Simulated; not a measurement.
# YF3: what a guessed cell relaxes into, part 2 of 2

Where does this trial cell of YF3 go when cell and atoms are let free?

DFT PBE, scalar-relativistic, plane waves, PAW. The steps go on from the part before.

**5. Relaxation on the finer mesh**

The end of the coarse run is made exact in the group found at a tolerance of 0.06 Å and reduced to its primitive cell.

input.yaml

```yaml
crystal:
  lattice:
    - [4.569029319, 0.0, 0.0]
    - [-2.2845146595, 3.9568954609, 0.0]
    - [0.0, 0.0, 3.9048646266]
  atoms:
    - { symbol: "Y", position: [0.0, 0.0, 0.0] }
    - { symbol: F, position: [0.3333333333, 0.6666666667, 0.5] }
    - { symbol: F, position: [0.6666666667, 0.3333333333, 0.5] }
    - { symbol: F, position: [0.0, 0.0, 0.5] }
basis:
  ecutwfc: 420
kpoints:
  mp_grid: { grid: [6, 6, 8] }
hamiltonian:
  xc: pbe
scf:
  occupations: { method: gaussian, width: 0.02 }
output:
  forces: true
  stress: true
  eigenvalues: true
  write_density: true
  write_potential: true
  elf: true
  volumetric_format: npy
relax:
  adjacent_minimum: "off"
  f_tol: 0.01
  max_steps: 80
  cell: { stress_tol: 0.05 }
```

Command:

```sh
$ dft run input.yaml --threads 1 --pin off --max-ram 2560MiB --backend cpu --events-out ev --progress --plain --runs-dir out
```

Log (excerpt; [...] marks lines left out):

```text
Warning: RAYON_NUM_THREADS=1 ignored (pool sized by the plan → 1); use --threads N
[...]
Pseudopotentials: kind: paw
Pseudopotential: Y, paw, valence charge 11, recommended cutoff 420 eV (normal), Y.paw
Pseudopotential: F, paw, valence charge 7, recommended cutoff 420 eV (normal), F.paw
Functional definition: PBE
[...]
Crystal: 4 atoms, lattice volume = 70.597 Å³
[...]
  cell:  # Å, volume = 70.7220 Å³
    - [4.572639106807023, 0.0, 0.0]
    - [-2.2863195534035117, 3.960021628833067, 0.0]
    - [0.0, 0.0, 3.905620549640972]
  atoms:
    - { symbol: Y, position: [-2.9839885446326008e-36, 8.199267431583126e-36, 0.0] }
    - { symbol: F, position: [0.3333333333333333, 0.6666666666666667, 0.5] }
    - { symbol: F, position: [0.6666666666666667, 0.3333333333333333, 0.5] }
    - { symbol: F, position: [-1.405371054455931e-35, -1.407738959026398e-35, 0.5] }
```

Run time: 16 s. Hardware: 1 thread of Intel Xeon Platinum 8488C (Sapphire Rapids), shared host; peak memory 0.42 GiB.

Relaxation path:

```
step  energy from step 1 (eV/cell)  largest force component (eV/Å)  pressure (GPa)  volume (Å³)
   1                        0.0000                          0.0000            0.08        70.60
   2                        0.0007                          0.0000           -0.03        70.81
   3                        0.0004                          0.0000           -0.01        70.72
   4                       -0.0002                          0.0000            0.00        70.72
```

Step 1 is the start. Step 4 repeats the geometry before it on a plane-wave basis chosen anew for that cell, so its energy need not be comparable with the rows above.

|  | before | after | change |
| --- | --- | --- | --- |
| a (Å) | 4.569 | 4.573 | +0.1 % |
| b (Å) | 4.569 | 4.573 | +0.1 % |
| c (Å) | 3.905 | 3.906 | 0.0 % |
| volume (Å³/atom) | 17.65 | 17.68 | +0.2 % |
| shortest distance (Å) | 1.952 | 1.953 | 0.0 % |
| space group (0.01 Å) | P6/mmm | P6/mmm | same |

The run keeps the 24 symmetry operations of the start, so it could not have lowered the symmetry.

Density in a lattice plane of the grid's cell (edges 4.57 and 3.91 Å, at 0.000 of the third edge), which holds Y and F.

Ten even steps from ' ' (0.01 e/Å³) to '@' (14.18 e/Å³):
```
::::::..                                  ..::::
::::....                                  ....::
......                                      ....
                                                
                                                
....                                          ..
----..                                      ..--
##**--..                                  ..--**
@@%%==..                                  ..==%%
##**--..                                  ..--**
----..                                      ..--
....                                          ..
                                                
                                                
......                                      ....
::::....                                  ....::
::::::..                                  ..::::
::::::....                              ....::::
```
Columns run along the first of these edges and rows up along the second, over one cell in 24 and 18 even steps from the bottom left corner. Atoms in the plane (fractional): Y at (1.00, 0.00), F at (1.00, 0.50).

ELF in the same plane.

Ten even steps from '0' (0.01) to '9' (0.87):
```
679998410000000001489997
999986200000000000268999
988752000000000000025788
554310000000000000001345
332210000000000000001223
776531000000000000013567
889863100000000000136898
679984100000000000148997
468984100000000000148986
679984100000000000148997
889863100000000000136898
776531000000000000013567
332210000000000000001223
554310000000000000001345
988752000000000000025788
999986200000000000268999
679998410000000001489997
358998410000000001489985
```
Columns run along the first of these edges and rows up along the second, over one cell in 24 and 18 even steps from the bottom left corner. Atoms in the plane (fractional): Y at (1.00, 0.00), F at (1.00, 0.50).

Both are smooth fields of the valence electrons: close to the nuclei they are not physical.

The highest ELF values outside the cores: 0.83 in the shell around F, 0.6 Å from F.

**6. Changed: symmetry.detect false**

input.yaml

```yaml
crystal:
  lattice:
    - [4.5726391068, 0.0, 0.0]
    - [-2.2863195534, 3.9600216288, 0.0]
    - [0.0, 0.0, 3.9056205496]
  atoms:
    - { symbol: "Y", position: [0.0, 0.0, 0.0] }
    - { symbol: F, position: [0.3333333333, 0.6666666667, 0.5] }
    - { symbol: F, position: [0.6666666667, 0.3333333333, 0.5] }
    - { symbol: F, position: [0.0, 0.0, 0.5] }
  symmetry: { detect: false }
basis:
  ecutwfc: 420
kpoints:
  mp_grid: { grid: [6, 6, 8] }
hamiltonian:
  xc: pbe
scf:
  occupations: { method: gaussian, width: 0.02 }
output:
  forces: true
  eigenvalues: true
  stress: true
```

Command:

```sh
$ dft run input.yaml --threads 1 --pin off --max-ram 2560MiB --backend cpu --events-out ev --progress --plain --runs-dir out
```

Log (excerpt; [...] marks lines left out):

```text
Warning: RAYON_NUM_THREADS=1 ignored (pool sized by the plan → 1); use --threads N
[...]
[... 4 set-up lines as earlier in the session ...]
[...]
Crystal: 4 atoms, lattice volume = 70.722 Å³
[...]
--- Stress (GPa, compression-positive) ---
        0.013827      -0.000001       0.000001
       -0.000001       0.013830      -0.000000
        0.000001      -0.000000      -0.016341
  P = ⅓ Tr σ = 0.0038 GPa (0.038 kbar)
--- Band table (eV; the first three rows and the last of 148) ---
  k-point 0: bands = ["-39.5061", "-20.3813", "-19.7366", "-19.3958", "-19.3958", "-15.8486", "-15.3247", "-1.2098", "-1.2098", "-0.4308", "2.0849", "2.0849", "2.2814", "3.0114", "3.8127", "3.8127", "5.0329", "7.0275", "7.0275", "7.5498"]
[...]
```

It took 15 s on 1 thread of Intel Xeon Platinum 8488C (Sapphire Rapids), shared host; peak memory 0.53 GiB.

```tsv
run	ending	energy change	pressure (GPa)	gap (eV)	force (eV/Å)	cycles	time
step 5	converged	0	0.0	1.06	0.00	-	16 s
variant	converged	0.0 meV/atom	0.0	1.06	0.00	7	15 s
```

Same state: the changed use of symmetry leaves the energy within 0.5 meV/atom.

**7. Results**

This closing draws on all 2 parts. Changes of volume or cell count from the first structure of part 1.

```
                                                              quantity                                                                       value
                                symmetry at the end (tolerance 0.02 Å)                                                space group P6/mmm (No. 191)
                                                     conventional cell  a = 4.573 Å, b = 4.573 Å, c = 3.906 Å, α = 90.00°, β = 90.00°, γ = 120.00°
                                                                volume                                                               17.68 Å³/atom
energy over the elements (uncorrected; H, N, O, F and Cl as molecules)                                                               -2.54 eV/atom
                                                       gap on the mesh                                                                     1.06 eV
```

In words: The space group P6/mmm (No. 191) is kept, and the volume per atom grows by 18.7 % from the first guess. It lies below the elements, which doesn't yet make it stable: competing phases were not computed in this session. No finished test with a distortion of lower symmetry is shown, so the end may be a saddle point. Other magnetic orders were not searched.
